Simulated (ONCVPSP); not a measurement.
**Pseudopotential generation for Cl: ONCV, LDA (Perdew-Wang 92)**

Do these settings give a usable potential? It is generated, then checked for transferability, scattering, ghosts and hardness.

Method: ONCVPSP 4.0.1.1 (patched build), LDA (Perdew-Wang 92), scalar-relativistic.

## 1. Settings

The settings as typed:

```json
{
  "element": "chlorine (Cl, Z = 17)",
  "type": "optimised norm-conserving Vanderbilt (ONCV)",
  "frozen core": "[He]",
  "valence charge": "15",
  "reference configuration": "2s2 2p6 3s2 3p3 (charge +2)",
  "partial waves": "2s+3s: rc 0.80 bohr, ncon 3, nbas 6, qcut 16.9 1/bohr, 2 projectors; 2p+3p: rc 0.65 bohr, ncon 4, nbas 7, qcut 23.4 1/bohr, 2 projectors; d scattering state at 0.18 Ha: rc 0.80 bohr, ncon 4, nbas 9, qcut 12 1/bohr, 2 projectors, debl 3.8 Ha",
  "local potential": "polynomial inside 0.40 bohr (lpopt 5, dvloc0 -1 Ha)",
  "core correction": "not asked for"
}
```

The nodes and maxima of the atom's own shells, from an earlier all-electron run, set the scale for the radii.

All-electron outer shells of the reference configuration (LDA (PZ), scalar-relativistic, ld1.x):

```
shell  level (eV)  outermost node (bohr)  outermost maximum (bohr)
   1s    -2770.61                      –                      0.06
   2s     -279.56                   0.12                      0.36
   2p     -219.56                      –                      0.30
   3s      -44.87                   0.55                      1.24
   3p      -31.77                   0.53                      1.34
```

## 2. The generation run

Cl.dat

```
# ATOM AND REFERENCE CONFIGURATION
# atsym  z   nc   nv     iexc    psfile
  Cl 17.00    1    4  -001012      upf
#
#   n    l    f
    1    0    2.00
    2    0    2.00
    2    1    6.00
    3    0    2.00
    3    1    3.00
#
# PSEUDOPOTENTIAL AND OPTIMIZATION
# lmax
    2
#
#   l,   rc,      ep,       ncon, nbas, qcut
    0    0.80    0.00    3    6   16.90
    1    0.65    0.00    4    7   23.40
    2    0.80    0.18    4    9   12.00
#
# LOCAL POTENTIAL
# lloc, lpopt,  rc(5),   dvloc0
    4    5    0.40   -1.00
#
# VANDERBILT-KLEINMAN-BYLANDER PROJECTORs
# l, nproj, debl
    0    2    2.40
    1    2    3.80
    2    2    3.80
#
# MODEL CORE CHARGE
# icmod, fcfact, rcfact
    0    0.00    0.00
#
# LOG DERIVATIVE ANALYSIS
# epsh1, epsh2, depsh
  -12.00    5.00    0.04
#
# OUTPUT GRID
# rlmax, drl
    6.00    0.01
#
# TEST CONFIGURATIONS
# ncnf
    4
# nvcnf
#   n    l    f
    4
    2    0    2.00
    2    1    6.00
    3    0    2.00
    3    1    5.00
#
    4
    2    0    2.00
    2    1    6.00
    3    0    2.00
    3    1    4.00
#
    4
    2    0    2.00
    2    1    6.00
    3    0    2.00
    3    1    2.00
#
    4
    2    0    2.00
    2    1    5.00
    3    0    2.00
    3    1    5.00
#
```

Command:

```bash
$ oncvpsp.x < Cl.dat > Cl.out
```

The output, Cl.out (without the consistency checks and plot data):

```text
ONCVPSP  (Optimized Norm-Conservinng Vanderbilt PSeudopotential)
scalar-relativistic version 4.0.1.1, modified

#   n    l    f        energy (Ha)
    1    0    2.00    -1.0181734E+02
    2    0    2.00    -1.0273481E+01
    2    1    6.00    -8.0685591E+00
    3    0    2.00    -1.6489797E+00
    3    1    3.00    -1.1673222E+00

Reference configufation results
  iterations    21
  all-electron total energy (Ha)   -4.58665684D+02

Begin loop to  construct optimized pseudo wave functions
and semi-local pseudopoentials for all angular momenta

Calculating optimized projector #   1

 for l=   0

    Fraction of norm inside rc  0.950884
    Optimizing pswf for qcut=  16.91 a_B^-1,  ecut= 142.89 Ha
    Residual kinetic energy error=  2.79D-07 Ha

    Energy error per electron        Cutoff
         Ha          eV             Ha
         0.01000     0.27211       38.07
         0.00100     0.02721       71.12
         0.00010     0.00272      101.27
         0.00001     0.00027      119.85

Calculating optimized projector #   2

 for l=   0

    Fraction of norm inside rc  0.081237
    Optimizing pswf for qcut=  16.91 a_B^-1,  ecut= 142.89 Ha
    Residual kinetic energy error=  2.20D-07 Ha

    Energy error per electron        Cutoff
         Ha          eV             Ha
         0.01000     0.27211       32.06
         0.00100     0.02721       49.15
         0.00010     0.00272       98.03
         0.00001     0.00027      117.78

Calculating optimized projector #   1

 for l=   1

    Fraction of norm inside rc  0.884999
    Optimizing pswf for qcut=  23.41 a_B^-1,  ecut= 274.06 Ha
    Residual kinetic energy error=  8.47D-07 Ha

    Energy error per electron        Cutoff
         Ha          eV             Ha
         0.01000     0.27211      172.72
         0.00100     0.02721      205.52
         0.00010     0.00272      232.03
         0.00001     0.00027      252.35

Calculating optimized projector #   2

 for l=   1

    Fraction of norm inside rc  0.045529
    Optimizing pswf for qcut=  23.41 a_B^-1,  ecut= 274.06 Ha
    Residual kinetic energy error=  7.89D-07 Ha

    Energy error per electron        Cutoff
         Ha          eV             Ha
         0.01000     0.27211      146.47
         0.00100     0.02721      188.84
         0.00010     0.00272      222.95
         0.00001     0.00027      249.22

   Wellstate for l =  2  n =  4
     eigenvalue =   0.1800
     asymptotic potential =   0.6800
     half-point radius =  4.0427

   Wellstate for l =  2  n =  5
     eigenvalue =   3.9800
     asymptotic potential =   4.4800
     half-point radius =  2.1476

Calculating optimized projector #   1

 for l=   2

    Fraction of norm inside rc  0.033548
    Optimizing pswf for qcut=  11.99 a_B^-1,  ecut=  71.82 Ha
    Residual kinetic energy error=  1.48D-04 Ha

    Energy error per electron        Cutoff
         Ha          eV             Ha
         0.01000     0.27211       33.77
         0.00100     0.02721       55.29
         0.00010     0.00272       76.99
         0.00001     0.00027      419.06

Calculating optimized projector #   2

 for l=   2

    Fraction of norm inside rc  0.048223
    Optimizing pswf for qcut=  11.99 a_B^-1,  ecut=  71.82 Ha
    Residual kinetic energy error=  6.74D-04 Ha

    Energy error per electron        Cutoff
         Ha          eV             Ha
         0.01000     0.27211       47.87
         0.00100     0.02721       68.44
         0.00010     0.00272      114.79
         0.00001     0.00027      289.41

Construct Vanderbilt / Kleinmman-Bylander projectors

B matrix Hermiticity error, ll=   0
   1   2    1.8340E-03

  Orthonormal projector coefficients  2.7436E+01  3.5275E+00

B matrix Hermiticity error, ll=   1
   1   2    1.2689E-03

  Orthonormal projector coefficients -1.7913E+01 -5.6784E+00

B matrix Hermiticity error, ll=   2
   1   2    8.0994E-05

  Orthonormal projector coefficients -2.7341E+01 -1.5760E+01

Pseudoatom total energy -178.999244

Diagnostic tests using Vanderbilt-Kleinman-Bylander pseudopotentials
  1 or more projectors used as specified by nproj input data

   l    rcore       rmatch      e in        delta e   norm test  slope test

   0   0.8003394   0.8246394 -10.2734810   0.0000333   1.0003063   1.0002788
   0   0.8003394   0.8246394  -1.6489797   0.0000556   1.0000991   1.0000701

   1   0.6530446   0.6728724  -8.0685591  -0.0001196   1.0002835   1.0003343
   1   0.6530446   0.6728724  -1.1673222   0.0000902   1.0001815   1.0001828

   2   0.8003394   0.8246394   0.1800000   0.0001188   1.0001983   1.0001983
   2   0.8003394   0.8246394   3.9800000   0.0001060   1.0003896   1.0003896

 Testing for bound ghosts
   n   l    E NL Schr. Eq   E Basis Diag.   E Cutoff

   1   0      -10.273448      -10.273359    200.08
   2   0       -1.648924       -1.442333    200.08

   2   1       -8.068679       -8.068319    522.86
   3   1       -1.167232       -0.364066    522.86

   3   2       -0.517722       -0.048557    688.39

 Testing for highly-localized positive-energy ghosts
       l    <radius>/rc     E Basis Diag.   E Cutoff

Test configuration 0

   n   l     f        eae           eps        diff
   1   0  2.0000 -101.81734296
   2   0  2.0000  -10.27348104  -10.27344774    3.33D-05
   2   1  6.0000   -8.06855908   -8.06867864   -1.20D-04
   3   0  2.0000   -1.64897966   -1.64892404    5.56D-05
   3   1  3.0000   -1.16732224   -1.16723208    9.02D-05

    Total energies and differences
      AE_ref= -4.58665684D+02  AE_tst= -4.58665684D+02  dif=  0.00D+00
      PS_ref= -1.78999244D+02  PS_tst= -1.78999244D+02  dif= -2.84D-14
      PSP excitation error=  2.84D-14

Test configuration 1

   n   l     f        eae           eps        diff
   1   0  2.0000 -100.76402310
   2   0  2.0000   -9.25055455   -9.25021278    3.42D-04
   2   1  6.0000   -7.04205294   -7.04417313   -2.12D-03
   3   0  2.0000   -0.76043264   -0.76029778    1.35D-04
   3   1  5.0000   -0.31977735   -0.31977432    3.03D-06

    Total energies and differences
      AE_ref= -4.58665684D+02  AE_tst= -4.60117130D+02  dif= -1.45D+00
      PS_ref= -1.78999244D+02  PS_tst= -1.80450753D+02  dif= -1.45D+00
      PSP excitation error=  6.34D-05

Test configuration 2

   n   l     f        eae           eps        diff
   1   0  2.0000 -101.24470841
   2   0  2.0000   -9.72090629   -9.72065046    2.56D-04
   2   1  6.0000   -7.51365095   -7.51503270   -1.38D-03
   3   0  2.0000   -1.17825660   -1.17815777    9.88D-05
   3   1  4.0000   -0.71696583   -0.71694718    1.87D-05

    Total energies and differences
      AE_ref= -4.58665684D+02  AE_tst= -4.59603778D+02  dif= -9.38D-01
      PS_ref= -1.78999244D+02  PS_tst= -1.79937363D+02  dif= -9.38D-01
      PSP excitation error=  2.55D-05

Test configuration 3

   n   l     f        eae           eps        diff
   1   0  2.0000 -102.47353761
   2   0  2.0000  -10.89837443  -10.89869785   -3.23D-04
   2   1  6.0000   -8.69703485   -8.69527963    1.76D-03
   3   0  2.0000   -2.16254573   -2.16252679    1.89D-05
   3   1  2.0000   -1.66166094   -1.66140285    2.58D-04

    Total energies and differences
      AE_ref= -4.58665684D+02  AE_tst= -4.57254675D+02  dif=  1.41D+00
      PS_ref= -1.78999244D+02  PS_tst= -1.77588297D+02  dif=  1.41D+00
      PSP excitation error=  6.16D-05

Test configuration 4

   n   l     f        eae           eps        diff
   1   0  2.0000 -102.66382035
   2   0  2.0000  -10.56144964  -10.57257086   -1.11D-02
   2   1  5.0000   -8.43445397   -8.40533985    2.91D-02
   3   0  2.0000   -1.29016811   -1.29211720   -1.95D-03
   3   1  5.0000   -0.80651112   -0.80535062    1.16D-03

    Total energies and differences
      AE_ref= -4.58665684D+02  AE_tst= -4.52393841D+02  dif=  6.27D+00
      PS_ref= -1.78999244D+02  PS_tst= -1.72738432D+02  dif=  6.26D+00
      PSP excitation error=  1.10D-02
```

It took 3.8 s on 1 thread of Neoverse-V2, shared host.

All-electron and pseudo partial waves u(r) = r·R(r), from the program's wave files:

```csv
r (bohr),2s AE,2s PS
0.040,-0.7286,0.2583
0.080,-0.5406,0.5081
0.120,-0.0541,0.7413
0.160,0.4604,0.9504
0.200,0.8937,1.1293
0.240,1.2129,1.2729
0.280,1.4184,1.3774
0.320,1.5290,1.4426
0.360,1.5641,1.4690
0.400,1.5425,1.4592
0.440,1.4821,1.4186
0.480,1.3953,1.3522
0.520,1.2934,1.2673
0.560,1.1839,1.1698
0.600,1.0726,1.0661
0.640,0.9636,0.9611
0.680,0.8594,0.8586
0.720,0.7619,0.7617
0.760,0.6720,0.6718
0.800,0.5901,0.5899
0.840,0.5162,0.5160
0.880,0.4499,0.4498
0.920,0.3910,0.3909
0.960,0.3389,0.3388
1.000,0.2931,0.2930
1.040,0.2529,0.2528
```

## 3. Transferability, from the output's test configurations

The tests as a table, with energies relative to 2s2 2p6 3s2 3p3.

| valence configuration | charge | ΔE all-electron (eV) | error AE − PS (meV) |
| --- | --- | --- | --- |
| 2s2 2p6 3s2 3p5 | 0 | -39.496 | +1.7 |
| 2s2 2p6 3s2 3p4 | +1 | -25.527 | +0.7 |
| 2s2 2p6 3s2 3p2 | +3 | 38.395 | +1.7 |
| 2s2 2p5 3s2 3p5 | +1 | 170.665 | +299 |

## 4. Does it scatter like the atom?

Taken from the files of the generation run. The phase is arctan(r·R′/R) of the radial function R, unwrapped, with energies in Ha. A pole is an energy at which the radial function vanishes at the test radius. The pseudo phase is shifted by a multiple of π to meet the all-electron one at the reference energy. Levels narrower than the energy grid can be missing from the poles. The last column is the largest difference on the grid between −0.5 and +0.5 Ha.

| channel | radius (bohr) | reference (Ha) | poles AE | poles PS | window around the reference with phases within 0.05 rad (Ha) | largest difference near zero (rad) |
| --- | --- | --- | --- | --- | --- | --- |
| s | 0.81 | -1.65 | -8.99 | -8.99 | the whole range | 0.000 |
| p | 0.66 | -1.17 | -5.39 | -5.39 | the whole range | 0.000 |
| d | 0.81 | 0.18 | none | none | the whole range | 0.000 |

Phases (rad) along the scan:

| E (Ha) | d AE | d PS | p AE | p PS |
| --- | --- | --- | --- | --- |
| -11.96 | 1.223 | 1.223 | 0.339 | 0.340 |
| -11.08 | 1.205 | 1.205 | -0.032 | -0.032 |
| -10.20 | 1.183 | 1.183 | -0.482 | -0.482 |
| -9.32 | 1.159 | 1.158 | -0.872 | -0.872 |
| -8.44 | 1.129 | 1.129 | -1.141 | -1.141 |
| -7.56 | 1.094 | 1.094 | -1.319 | -1.319 |
| -6.68 | 1.051 | 1.051 | -1.443 | -1.443 |
| -5.80 | 0.997 | 0.997 | -1.535 | -1.535 |
| -4.92 | 0.928 | 0.928 | -1.608 | -1.608 |
| -4.04 | 0.838 | 0.838 | -1.670 | -1.670 |
| -3.16 | 0.716 | 0.716 | -1.725 | -1.725 |
| -2.28 | 0.548 | 0.548 | -1.778 | -1.778 |
| -1.40 | 0.317 | 0.317 | -1.830 | -1.830 |
| -0.52 | 0.017 | 0.017 | -1.884 | -1.884 |
| 0.36 | -0.317 | -0.317 | -1.943 | -1.943 |
| 1.24 | -0.621 | -0.621 | -2.010 | -2.010 |
| 2.12 | -0.859 | -0.859 | -2.088 | -2.087 |
| 3.00 | -1.033 | -1.033 | -2.182 | -2.182 |
| 3.88 | -1.160 | -1.160 | -2.299 | -2.299 |
| 4.76 | -1.255 | -1.255 | -2.448 | -2.447 |

## 5. Convergence and ghost test

From the same output: the cutoffs (Ha) at which the residual kinetic energy of the hardest occupied pseudo-wave falls to 1 and 0.1 mHa per electron are 206 Ha and 232 Ha.

The program's own ghost test: no bound ghost flagged; no localised positive-energy state flagged.

Cutoff (Ha) at which the first wave of each channel reaches a given error (Ha per electron):

```csv
error,s,p,d
1.0e-02,38.1,172.7,33.8
3.2e-03,43.7,189.9,45.3
1.0e-03,71.1,205.5,55.3
3.2e-04,89.0,219.4,65.2
1.0e-04,101.3,232.0,77.0
3.2e-05,111.3,243.0,195.0
1.0e-05,119.8,252.3,419.1
```

## 6. Outcome

| quantity | value |
| --- | --- |
| cutoffs for 1 and 0.1 mHa per electron, occupied waves | 206 Ha and 232 Ha |
| bound ghosts | none found |
| GHOST(+) flags | none at low energy |
| largest test error (AE − PS) | +299 meV, for 2s2 2p5 3s2 3p5 |
| largest phase difference near zero energy, channels read | 0.000 rad |

By total energies transferability is fair for so large an energy: the largest error is 299 meV on 170.7 eV, for 2s2 2p5 3s2 3p5. That test lies far up in energy; among those under 40 eV, nearer to bonding, the largest error is 1.7 meV. It counts as very hard, with 206 Ha needed at the looser tolerance. The program's ghost test flags no bound state. Near zero energy the phases of the channels with partial waves agree within 0.001 rad.
